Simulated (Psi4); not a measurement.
**B3LYP/6-31G(d) (Cartesian functions) run of B2NH2OF (SMILES OB1NB1F)**

What is the vertical ionisation energy of B2NH2OF at B3LYP/6-31G* (Cartesian functions)? 

Program for the calculation: Psi4 1.11.

**1. Starting point**

The species is B2NH2OF (7 atoms), meant as a singlet with charge 0. SMILES: `OB1NB1F`. The coordinates come from a PBE0-D4/def2-TZVP relaxation. This is one conformer, not always the lowest.

Bond lengths: O1–B2 1.347 Å, B2–N3 1.423 Å, B2–B4 1.598 Å, N3–B4 1.403 Å, B4–F5 1.317 Å, O1–H6 0.959 Å, N3–H7 1.012 Å. Angles: O1–B2–N3 134.0°, O1–B2–B4 171.0°, N3–B2–B4 55.0°, B2–N3–B4 68.8°, B2–B4–N3 56.2°, B2–B4–F5 168.4°, N3–B4–F5 135.4°, B2–O1–H6 112.9°, B2–N3–H7 144.6°, B4–N3–H7 146.6°.

**2. A single-point energy at B3LYP/6-31G(d) (Cartesian functions)**

File job.inp:

```
memory 2.2 GB

molecule m {
  0 1
  O     -1.276700     0.176400     1.308100
  B     -0.379000     0.150200     0.304200
  N      0.632200    -0.768200    -0.094800
  B      0.587000     0.339700    -0.954100
  F      1.250000     0.724100    -2.025300
  H     -1.829400     0.960200     1.293400
  H      1.077200    -1.650400     0.122900
  units angstrom
  symmetry c1
  no_reorient
  no_com
}

set globals {
  basis                6-31G*
  reference            rks
  puream               false
  e_convergence        1e-09
  d_convergence        1e-08
  scf_type             pk
  dft_radial_points    99
  dft_spherical_points 590
}

result, w = energy('b3lyp', return_wfn=True)
```

Started as:

```
$ psi4 -i job.inp -o job.out -n 1
```

job.out, shortened:

```text
[...]
  Running in c1 symmetry.
[...]
  Nuclear repulsion =  135.227784647224979
[...]
  Multiplicity = 1
[...]
  Nalpha       = 18
  Nbeta        = 18
[...]
    Number of basis functions: 79
[...]
   @RKS iter   1:  -280.50558439836675   -1.50405e-01   1.13084e-02 DIIS/ADIIS
[...]
   @RKS iter  12:  -280.83070256594988    7.38964e-13   2.56281e-09 DIIS
[...]
    Orbital Energies [Eh]
    ---------------------
    Doubly Occupied:
       1A    -24.699873     2A    -19.170477     3A    -14.336278
       4A     -6.796237     5A     -6.776134     6A     -1.199852
       7A     -1.031889     8A     -0.885726     9A     -0.595931
      10A     -0.560886    11A     -0.526871    12A     -0.448457
      13A     -0.444941    14A     -0.408041    15A     -0.376051
      16A     -0.361614    17A     -0.308283    18A     -0.244981
[...]
  @RKS Final Energy:  -280.83070256594988
   => Energetics <=
    Nuclear Repulsion Energy =            135.2277846472249792
    One-Electron Energy =                -653.4668943243411832
    Two-Electron Energy =                 265.6763925282228911
    DFT Exchange-Correlation Energy =     -28.2679854170566216
    Empirical Dispersion Energy =           0.0000000000000000
    VV10 Nonlocal Energy =                  0.0000000000000000
    Total Energy =                       -280.8307025659498777
[...]
 Multipole Moments:
 ------------------------------------------------------------------------------------
     Multipole            Electronic (a.u.)      Nuclear  (a.u.)        Total (a.u.)
 ------------------------------------------------------------------------------------
 L = 1.  Multiply by 2.5417464519 to convert [e a0] to [Debye]
 Dipole X            :        -11.0786123           10.8651693           -0.2134430
 Dipole Y            :         -8.2459106            8.1447196           -0.1011910
 Dipole Z            :         19.7135246          -19.3880231            0.3255015
 Magnitude           :                                                    0.4021800
[...]
```

It took 24 s on 1 thread of AMD EPYC 7R43 (Zen 3), shared host; peak memory 1 GiB.

**3. The doublet cation at the same level**

File b2fh2no.xyz:

```xyz
7
B2FH2NO
O     -1.276700     0.176400     1.308100
B     -0.379000     0.150200     0.304200
N      0.632200    -0.768200    -0.094800
B      0.587000     0.339700    -0.954100
F      1.250000     0.724100    -2.025300
H     -1.829400     0.960200     1.293400
H      1.077200    -1.650400     0.122900
```

File run.py:

```python
import psi4

psi4.set_memory(2200000000)
psi4.set_num_threads(1)
psi4.core.set_output_file('run.log', False)

with open('b2fh2no.xyz') as f:
    atoms = ''.join(f.readlines()[2:])
molecule = psi4.geometry('1 2\n' + atoms + 'symmetry c1')

psi4.set_options({
    'basis': '6-31G*',
    'reference': 'uks',
    'puream': False,
    'e_convergence': 1e-09,
    'd_convergence': 1e-08,
    'scf_type': 'pk',
    'dft_radial_points': 99,
    'dft_spherical_points': 590,
    'maxiter': 100,
})

e_tot, wfn = psi4.energy("b3lyp", return_wfn=True)
psi4.oeprop(wfn, "DIPOLE", "MAYER_INDICES", "LOWDIN_CHARGES", title="B3LYP")
print(f'total energy {e_tot:.8f} hartree = {e_tot * 27.211386:.5f} eV')
```

Started as:

```
$ python run.py
```

run.log, shortened:

```text
[...]
  Running in c1 symmetry.
[...]
  Nuclear repulsion =  135.227784647224979
[...]
  Multiplicity = 2
[...]
  Nalpha       = 18
  Nbeta        = 17
[...]
    Number of basis functions: 79
[...]
   @UKS iter   1:  -280.23647161206270    1.18708e-01   1.00513e-02 ADIIS/DIIS
[...]
   @UKS iter  14:  -280.47838657432078   -3.18323e-12   6.39565e-09 DIIS
[...]
   @S^2 Observed:                7.521172871E-01
[...]
    Orbital Energies [Eh]
    ---------------------
    Alpha Occupied:
       1A    -24.972529     2A    -19.440693     3A    -14.629365
       4A     -7.126619     5A     -7.101841     6A     -1.463598
       7A     -1.293717     8A     -1.183514     9A     -0.889417
      10A     -0.818299    11A     -0.785847    12A     -0.721434
      13A     -0.703876    14A     -0.682088    15A     -0.640033
      16A     -0.637136    17A     -0.577911    18A     -0.575071
    Alpha Virtual:
      19A     -0.261831    20A     -0.170411    21A     -0.168313
      22A     -0.145810    23A     -0.120221    24A     -0.064538
      25A      0.012018    26A      0.045650    27A      0.115409
[...]
  @UKS Final Energy:  -280.47838657432078
   => Energetics <=
    Nuclear Repulsion Energy =            135.2277846472249792
    One-Electron Energy =                -643.5775232122714442
    Two-Electron Energy =                 255.8199130028361878
    DFT Exchange-Correlation Energy =     -27.9485610121105452
    Empirical Dispersion Energy =           0.0000000000000000
    VV10 Nonlocal Energy =                  0.0000000000000000
    Total Energy =                       -280.4783865743207798
[...]
 Multipole Moments:
 ------------------------------------------------------------------------------------
     Multipole            Electronic (a.u.)      Nuclear  (a.u.)        Total (a.u.)
 ------------------------------------------------------------------------------------
 L = 1.  Multiply by 2.5417464519 to convert [e a0] to [Debye]
 Dipole X            :          1.3991979           -1.9078476           -0.5086497
 Dipole Y            :          1.6620342           -1.6539766            0.0080576
 Dipole Z            :         -2.9647913            3.5364990            0.5717077
 Magnitude           :                                                    0.7652706
[...]
```

Standard output:

```text
total energy -280.47838657 hartree = -7632.20564 eV
```

It took 33 s on 1 thread of AMD EPYC 7R43 (Zen 3), shared host; peak memory 1 GiB.

**4. Results**

Level: B3LYP/6-31G* (Cartesian functions).

| quantity | value |
| --- | --- |
| singlet B2NH2OF: total energy | -280.83070 Eh |
| singlet B2NH2OF: dipole moment | 1.02 D |
| singlet B2NH2OF: HOMO energy | -6.67 eV |
| singlet B2NH2OF: LUMO energy | 0.62 eV |
| singlet B2NH2OF: HOMO–LUMO gap | 7.29 eV |
| doublet cation: total energy | -280.47839 Eh |
| doublet cation: HOMO energy (highest over α and β) | -15.56 eV |
| doublet cation: LUMO energy (lowest over α and β) | -12.44 eV |
| doublet cation: ⟨S²⟩ | 0.752 |
| vertical ionisation energy (to the doublet cation) | 9.587 eV |

Removing an electron at fixed nuclei costs 9.59 eV (221 kcal/mol). The negative HOMO energy of the first species, 6.67 eV, lies 2.92 eV below that difference.
